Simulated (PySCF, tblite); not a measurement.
# C2H12AlNSi2: geometry, infrared bands and NMR shifts

What infrared bands and NMR shifts should C2H12AlNSi2 (`C[N]([AlH2])[SiH2]C[SiH3]`) show?

Computed with tblite 0.8.0 and PySCF 2.14.0, with density-fitted response routines of our own, on a single molecule in the gas phase. Atoms count from 0, in the outputs and in this text.

### 1 The molecule as given

18 atoms, charge 0, multiplicity 1; geometry from: force field or distance geometry start.

Bonds of the start (Å): C0–N1 1.43, N1–Al2 1.87, N1–Si3 1.77, Si3–C4 1.86, C4–Si5 1.85, C0–H6 1.11, C0–H7 1.10, C0–H8 1.11, Al2–H9 1.62, Al2–H10 1.61, Si3–H11 1.49, Si3–H12 1.48, C4–H13 1.11, C4–H14 1.12, Si5–H15 1.48, Si5–H16 1.48, Si5–H17 1.47.

### 2 Geometry optimisation with GFN2-xTB

The job: settings as JSON, then the geometry in Å.

```
{"job": {"kind": "relax", "xc": "GFN2-xTB", "basis": "xTB"}, "charge": 0, "multiplicity": 1}
C     -2.038300    -1.408600     0.534000
N     -1.385200    -0.213600     0.105800
Al    -2.402400     1.352400     0.124400
Si     0.277600    -0.022500     0.693900
C      1.297700     0.457300    -0.789900
Si     3.094200     0.070000    -0.599700
H     -1.773800    -2.206500    -0.184700
H     -1.772900    -1.678100     1.566200
H     -3.140600    -1.255400     0.480700
H     -4.006900     1.204200    -0.056800
H     -1.783100     2.649400    -0.597900
H      0.744000    -1.357800     1.168300
H      0.374800     0.970800     1.789300
H      0.832200    -0.066800    -1.656300
H      1.097600     1.550700    -0.937900
H      3.730800     1.283200    -0.032700
H      3.645100    -0.241600    -1.932300
H      3.200500    -1.080900     0.314000
```

On the command line:

```sh
> OMP_NUM_THREADS=1 python probes_run.py task.json out
```

This one command runs all jobs of the session in turn.

What it wrote:

```text
step      E/eV     max force
  0    -485.85579    2.173
  1    -486.04423    1.681
  2    -486.19423    1.242
  3    -486.31905    0.966
  4    -486.38383    0.596
  5    -486.40716    0.299
  6    -486.42033    0.362
  7    -486.43323    0.321
  8    -486.44126    0.206
  9    -486.44599    0.183
 10    -486.45041    0.165
 11    -486.45630    0.257
 12    -486.46257    0.262
 13    -486.46742    0.211
 14    -486.47049    0.146
 15    -486.47301    0.131
 16    -486.47570    0.156
 17    -486.47807    0.141
 18    -486.47982    0.088
 19    -486.48138    0.122
 20    -486.48330    0.138
 21    -486.48564    0.155
 22    -486.48780    0.118
 23    -486.48928    0.069
 24    -486.49025    0.067
 25    -486.49109    0.068
 26    -486.49195    0.072
 27    -486.49285    0.062
 28    -486.49386    0.076
 29    -486.49512    0.109
 30    -486.49692    0.138
 31    -486.49945    0.151
 32    -486.50258    0.138
 33    -486.50576    0.142
 34    -486.50837    0.107
 35    -486.51011    0.099
 36    -486.51120    0.071
 37    -486.51198    0.067
 38    -486.51262    0.053
 39    -486.51324    0.066
 40    -486.51391    0.073
 41    -486.51461    0.091
 42    -486.51523    0.074
 43    -486.51570    0.049
 44    -486.51610    0.050
 45    -486.51648    0.059
 46    -486.51689    0.069
 47    -486.51728    0.048
 48    -486.51767    0.043
 49    -486.51812    0.056
 50    -486.51875    0.069
 51    -486.51969    0.077
 52    -486.52100    0.104
 53    -486.52257    0.105
 54    -486.52415    0.086
 55    -486.52558    0.086
 56    -486.52704    0.107
 57    -486.52883    0.154
 58    -486.53098    0.153
 59    -486.53230    0.161
 60    -486.53432    0.119
 61    -486.53564    0.087
 62    -486.53766    0.081
 63    -486.53889    0.122
 64    -486.54178    0.158
 65    -486.54411    0.158
 66    -486.54552    0.135
 67    -486.54782    0.134
 68    -486.54944    0.112
 69    -486.55161    0.078
 70    -486.55227    0.074
 71    -486.55354    0.066
 72    -486.55431    0.069
 73    -486.55519    0.072
 74    -486.55597    0.085
 75    -486.55697    0.099
 76    -486.55810    0.096
 77    -486.55921    0.097
 78    -486.56033    0.071
 79    -486.56119    0.060
 80    -486.56189    0.066
 81    -486.56277    0.076
 82    -486.56403    0.112
 83    -486.56559    0.101
 84    -486.56738    0.108
 85    -486.56929    0.102
 86    -486.57169    0.141
 87    -486.57546    0.179
 88    -486.57386    0.243
 89    -486.58444    0.203
 90    -486.58884    0.211
 91    -486.59365    0.256
 92    -486.59963    0.187
 93    -486.60250    0.111
 94    -486.60717    0.117
 95    -486.61195    0.195
 96    -486.61535    0.159
 97    -486.61861    0.118
 98    -486.62384    0.102
 99    -486.63021    0.141
100    -486.63577    0.170
101    -486.63952    0.139
102    -486.64247    0.124
103    -486.64584    0.137
104    -486.64892    0.127
105    -486.65258    0.137
106    -486.65556    0.131
107    -486.65956    0.180
108    -486.66294    0.151
109    -486.66531    0.136
110    -486.66696    0.086
111    -486.66807    0.074
112    -486.66891    0.073
113    -486.67017    0.080
114    -486.67226    0.096
115    -486.67506    0.151
116    -486.67839    0.178
117    -486.68115    0.119
118    -486.68305    0.084
119    -486.68462    0.090
120    -486.68677    0.152
121    -486.68980    0.201
122    -486.69361    0.172
123    -486.69657    0.140
124    -486.69845    0.091
125    -486.69959    0.069
126    -486.70039    0.059
127    -486.70109    0.062
128    -486.70179    0.064
129    -486.70281    0.060
130    -486.70418    0.058
131    -486.70549    0.074
132    -486.70645    0.066
133    -486.70720    0.054
134    -486.70798    0.067
135    -486.70901    0.064
136    -486.71026    0.093
137    -486.71151    0.100
138    -486.71276    0.071
139    -486.71427    0.079
140    -486.71606    0.072
141    -486.71783    0.114
142    -486.71781    0.189
143    -486.72008    0.115
144    -486.72096    0.073
145    -486.72345    0.068
146    -486.72476    0.114
147    -486.72669    0.131
148    -486.72956    0.157
149    -486.73278    0.169
150    -486.73719    0.200
151    -486.74143    0.161
152    -486.74733    0.114
153    -486.75076    0.116
154    -486.75456    0.175
155    -486.75821    0.155
156    -486.76173    0.129
157    -486.76460    0.117
158    -486.76669    0.112
159    -486.76775    0.117
160    -486.76926    0.090
161    -486.77031    0.061
162    -486.77132    0.052
163    -486.77193    0.057
164    -486.77267    0.055
165    -486.77340    0.045
166    -486.77425    0.053
167    -486.77534    0.056
168    -486.77663    0.068
169    -486.77804    0.079
170    -486.77960    0.089
171    -486.78128    0.109
172    -486.78295    0.100
173    -486.78448    0.074
174    -486.78590    0.077
175    -486.78742    0.090
176    -486.78915    0.124
177    -486.79104    0.116
178    -486.79264    0.091
179    -486.79374    0.077
180    -486.79459    0.065
181    -486.79551    0.063
182    -486.79669    0.074
183    -486.79769    0.075
184    -486.79841    0.055
185    -486.79891    0.048
186    -486.79928    0.047
187    -486.79961    0.040
188    -486.79990    0.035
189    -486.80020    0.039
190    -486.80056    0.042
191    -486.80101    0.040
192    -486.80145    0.047
193    -486.80182    0.046
194    -486.80216    0.042
195    -486.80255    0.061
196    -486.80304    0.089
197    -486.80357    0.087
198    -486.80395    0.053
199    -486.80413    0.027
200    -486.80424    0.025
201    -486.80433    0.025
202    -486.80441    0.024
203    -486.80450    0.019
204    -486.80460    0.022
205    -486.80473    0.027
206    -486.80490    0.030
207    -486.80509    0.026
208    -486.80525    0.025
209    -486.80537    0.022
210    -486.80550    0.028
211    -486.80566    0.027
212    -486.80581    0.023
213    -486.80593    0.023
214    -486.80601    0.020
215    -486.80609    0.023
216    -486.80624    0.027
217    -486.80651    0.032
218    -486.80693    0.052
219    -486.80743    0.059
220    -486.80794    0.047
221    -486.80844    0.047
222    -486.80897    0.056
223    -486.80952    0.056
224    -486.81002    0.047
225    -486.81048    0.041
226    -486.81091    0.047
227    -486.81131    0.066
228    -486.81186    0.048
229    -486.81248    0.086
230    -486.81279    0.047
231    -486.81311    0.035
232    -486.81333    0.035
233    -486.81352    0.021
234    -486.81370    0.032
235    -486.81378    0.022
236    -486.81385    0.018
237    -486.81391    0.013
238    -486.81393    0.009
```

Along the way: (not every step is listed)

```
step  energy from step 0 (eV)  largest force (eV/Å)
   0                   0.0000                2.1732
   1                  -0.1884                1.6810
   2                  -0.3384                1.2423
   3                  -0.4633                0.9665
   4                  -0.5280                0.5963
   5                  -0.5514                0.2994
   6                  -0.5645                0.3622
   7                  -0.5774                0.3209
   8                  -0.5855                0.2059
  30                  -0.6411                0.1382
  52                  -0.6652                0.1044
  74                  -0.7002                0.0845
  96                  -0.7596                0.1591
 118                  -0.8273                0.0842
 140                  -0.8603                0.0724
 162                  -0.9155                0.0525
 184                  -0.9426                0.0552
 206                  -0.9491                0.0295
 228                  -0.9561                0.0482
 233                  -0.9577                0.0206
 234                  -0.9579                0.0320
 235                  -0.9580                0.0216
 236                  -0.9581                0.0177
 237                  -0.9581                0.0135
 238                  -0.9581                0.0092
```

Distances of close pairs at the start and the end, largest changes first:

```
   bond  before (Å)  after (Å)  change (Å)
 Al2–H9       1.621      1.548      -0.074
Al2–H10       1.609      1.548      -0.061
 C4–Si5       1.848      1.891      +0.044
 N1–Si3       1.774      1.732      -0.042
 Si3–C4       1.863      1.905      +0.042
 N1–Al2       1.867      1.827      -0.040
  C0–N1       1.428      1.456      +0.029
  C0–H8       1.114      1.090      -0.024
```

The end geometry stands in the next job.

### 3 Harmonic vibrations with GFN2-xTB

The job: settings as JSON, then the geometry in Å.

```
{"job": {"kind": "ir", "xc": "GFN2-xTB", "basis": "xTB"}, "charge": 0, "multiplicity": 1}
C     -2.393315    -0.998041     1.286306
N     -1.424526    -0.314260     0.440648
Al    -1.585392     0.894001    -0.920549
Si     0.256653    -0.643447     0.693245
C      1.027192     0.490506    -0.630056
Si     2.917001     0.483788    -0.708744
H     -2.325996    -2.081550     1.161591
H     -2.218720    -0.771996     2.341086
H     -3.403862    -0.682307     1.027302
H     -1.896691     0.399970    -2.353904
H     -1.803113     2.392180    -0.599410
H      0.612275    -2.051747     0.458244
H      0.720620    -0.275285     2.040047
H      0.635023     0.201958    -1.613336
H      0.687351     1.518657    -0.449765
H      3.447862     0.907673     0.585867
H      3.369192     1.408266    -1.751835
H      3.369686    -0.872047    -1.018394
```

What it wrote:

```text
mode    cm-1     km/mol
  1      45.0      0.29
  2      75.1      0.12
  3      95.0      3.92
  4     118.0      0.08
  5     135.5      0.47
  6     137.6      8.74
  7     205.4      1.54
  8     216.1      1.96
  9     240.3      0.06
 10     250.3      2.39
 11     430.6     44.36
 12     476.5     43.34
 13     504.0     13.71
 14     509.2     51.80
 15     527.6      6.43
 16     528.4    267.12
 17     549.5     38.04
 18     678.2     41.79
 19     708.1    138.13
 20     725.8    503.51
 21     777.0     71.10
 22     787.3    195.82
 23     789.9    258.78
 24     803.2    418.17
 25     817.0    323.81
 26     830.8    110.71
 27     844.5    340.41
 28     990.4      3.05
 29    1062.7    187.77
 30    1106.6      0.15
 31    1138.2     34.92
 32    1155.8    126.69
 33    1396.5      0.03
 34    1420.0      1.76
 35    1495.5      2.16
 36    1504.4      1.86
 37    1756.5    437.79
 38    1773.0    136.08
 39    2173.4    389.88
 40    2211.6    155.85
 41    2255.3    357.73
 42    2279.1    308.97
 43    2283.7    323.95
 44    2861.0     58.78
 45    2882.4     68.87
 46    2935.4     51.69
 47    2954.8     53.18
 48    2985.8     34.14
```

Which atoms move in the most intense modes:

```
cm⁻¹  km/mol                         atoms
 726   503.5  H11 28 %, H12 27 %, Si3 15 %
 803   418.2             H9 41 %, H10 41 %
 817   323.8   H11 32 %, H12 32 %, C4 11 %
 844   340.4    N1 54 %, Si3 20 %, H8 10 %
1756   437.8             H9 50 %, H10 44 %
2173   389.9            H11 49 %, H12 47 %
2255   357.7                      H16 96 %
2284   323.9                      H15 96 %
```

### 4 Shielding tensors: PBE0/pcSseg-1

Settings changed since step 3:

```diff
@@ -1,2 +1,2 @@
-{"job": {"kind": "ir", "xc": "GFN2-xTB", "basis": "xTB"}, "charge": 0, "multiplicity": 1}
+{"job": {"kind": "nmr", "xc": "PBE0", "basis": "pcSseg-1"}, "charge": 0, "multiplicity": 1}
 C     -2.393315    -0.998041     1.286306
```

Method: GIAO PBE0/pcSseg-1 NMR shielding, non-relativistic, gas phase.

What it wrote:

```text
coarse grid: 15552 points
cycle   1  E = -958.9427383933  dE =  1.841e-01  |g| = 5.334e-01  |ddm| = 3.734e+00
cycle   2  E = -958.8628867183  dE =  7.985e-02  |g| = 7.909e-01  |ddm| = 1.402e+00
cycle   3  E = -959.0070740952  dE = -1.442e-01  |g| = 9.644e-02  |ddm| = 1.001e+00
cycle   4  E = -959.0088334453  dE = -1.759e-03  |g| = 3.650e-02  |ddm| = 1.090e-01
cycle   5  E = -959.0091513275  dE = -3.179e-04  |g| = 7.970e-03  |ddm| = 3.627e-02
cycle   6  E = -959.0091676175  dE = -1.629e-05  |g| = 1.812e-03  |ddm| = 1.027e-02
cycle   7  E = -959.0091683562  dE = -7.387e-07  |g| = 4.745e-04  |ddm| = 1.870e-03
final grid: 133616 points
cycle   8  E = -959.0403716427  dE = -1.858e-05  |g| = 7.101e-03  |ddm| = 1.995e-02
cycle   9  E = -959.0403613201  dE =  1.032e-05  |g| = 9.684e-03  |ddm| = 1.590e-02
cycle  10  E = -959.0403836331  dE = -2.231e-05  |g| = 1.239e-03  |ddm| = 9.977e-03
cycle  11  E = -959.0403839428  dE = -3.098e-07  |g| = 1.991e-04  |ddm| = 1.102e-03
cycle  12  E = -959.0403839510  dE = -8.135e-09  |g| = 4.333e-05  |ddm| = 1.782e-04
cycle  13  E = -959.0403839513  dE = -3.467e-10  |g| = 1.993e-05  |ddm| = 5.028e-05
converged SCF energy = -959.0403839513

GIAO shielding tensors (ppm)
atom      isotropic    diamagn.    paramagn.     s11        s22        s33       span
  0 C      152.999     238.089     -85.090    127.595    142.827    188.576     60.981
  1 N      248.298     331.671     -83.372    224.326    246.363    274.206     49.881
  2 Al     372.035     797.293    -425.258    322.702    388.166    405.236     82.533
  3 Si     380.644     883.346    -502.702    337.660    355.885    448.388    110.728
  4 C      203.303     268.536     -65.232    193.260    199.824    216.827     23.567
  5 Si     424.620     879.113    -454.493    402.741    405.755    465.364     62.623
  6 H       28.828      27.372       1.455     23.862     26.721     35.901     12.039
  7 H       28.844      27.421       1.422     23.908     26.753     35.870     11.963
  8 H       28.853      27.270       1.583     23.838     26.798     35.924     12.086
  9 H       26.778      30.608      -3.830     23.873     24.560     31.901      8.028
 10 H       26.780      30.591      -3.811     23.884     24.537     31.919      8.035
 11 H       26.635      31.563      -4.928     23.390     24.933     31.584      8.194
 12 H       26.650      31.595      -4.945     23.407     24.969     31.574      8.167
 13 H       31.284      35.937      -4.653     25.292     30.680     37.881     12.589
 14 H       31.359      36.045      -4.686     25.351     30.799     37.927     12.576
 15 H       27.606      28.281      -0.675     23.947     25.986     32.883      8.936
 16 H       27.443      27.662      -0.220     23.642     25.299     33.387      9.745
 17 H       27.599      28.258      -0.659     23.937     25.958     32.901      8.964
```

It took 47 s on 1 thread of Arm Neoverse N1, shared host; peak memory 0.84 GiB.

Shifts follow as δ = σ(reference) − σ, with reference shieldings (ppm) from runs at the same level and on the same kind of geometry: 1H TMS 31.72, 13C TMS 186.9, 29Si TMS 349.2, 15N NH3 267.7, 27Al AlH4- 490.0. The references are single molecules in the gas phase, so shifts against H2O, NH3, PH3, H3PO4 or CFCl3 are not on the usual liquid scales and can be off by tens of ppm. Shifts against hydride references such as AlH4− lie on their own scale. Atoms listed in one row are averaged.

```
        atoms                              environment  σ (ppm)  δ (ppm)
           C0                methyl carbon bonded to N    153.0     33.9
           C4                   sp3 CH2 bonded to 2 Si    203.3    -16.4
     H11, H12     hydrogen on a silicon bonded to C, N    26.64     5.07
      H9, H10     hydrogen on an aluminium bonded to N    26.78     4.94
H15, H16, H17        hydrogen on a silicon bonded to C    27.55     4.17
   H6, H7, H8  hydrogen on a methyl carbon bonded to N    28.84     2.88
     H13, H14    hydrogen on an sp3 CH2 bonded to 2 Si    31.32     0.40
           N1             nitrogen bonded to C, Al, Si    248.3     19.4
          Al2               aluminium bonded to N, 2 H    372.0    117.9
          Si3              silicon bonded to C, N, 2 H    380.6    -31.5
          Si5                 silicon bonded to C, 3 H    424.6    -75.5
```

Charges from the same density, by scheme (e):

```
atoms  Mulliken    IAO  Hirshfeld  ESP fit
   C0     -0.03  -0.29      -0.07    -0.50
   N1     -1.00  -0.82      -0.33    -0.50
  Al2      0.87   0.81       0.47     0.96
  Si3      0.82   0.89       0.35     0.48
   C4     -1.02  -0.84      -0.23    -0.55
  Si5      0.52   0.63       0.33     0.48
```

Mayer bond orders: C0–N1 0.94, N1–Al2 0.81, N1–Si3 1.02, Si3–C4 0.83, C4–Si5 0.88.

### 5 Outcome

```
                                                              quantity                             value
                             strongest single infrared mode (GFN2-xTB)              726 cm⁻¹, 504 km/mol
                                          zero-point energy (GFN2-xTB)                     76.4 kcal/mol
                                13C shifts against TMS (PBE0/pcSseg-1)                   33.9, -16.4 ppm
1H shifts against TMS (PBE0/pcSseg-1, means over atoms taken as alike)  5.07, 4.94, 4.17, 2.88, 0.40 ppm
                                15N shifts against NH3 (PBE0/pcSseg-1)                          19.4 ppm
                             27Al shifts against AlH4- (PBE0/pcSseg-1)                         117.9 ppm
                               29Si shifts against TMS (PBE0/pcSseg-1)                  -31.5, -75.5 ppm
```

Over 238 steps the energy fell by 0.958 eV; of the close pairs, Al2–H9 changed most, 1.621 to 1.548 Å. No mode is imaginary among the 48: a minimum at this level. The strongest single mode, at 726 cm⁻¹, is carried by H11, H12, Si3. Unscaled tight-binding wavenumbers are off by several per cent, some by more. Its intensities can rank the bands wrongly. C0 (methyl carbon bonded to N) lies farthest downfield among carbon, at 33.9 ppm; pulled downfield by the heteroatom. At PBE0/pcSseg-1: Shielding is most anisotropic at Si3 (span 111 ppm, paramagnetic term -503 ppm).
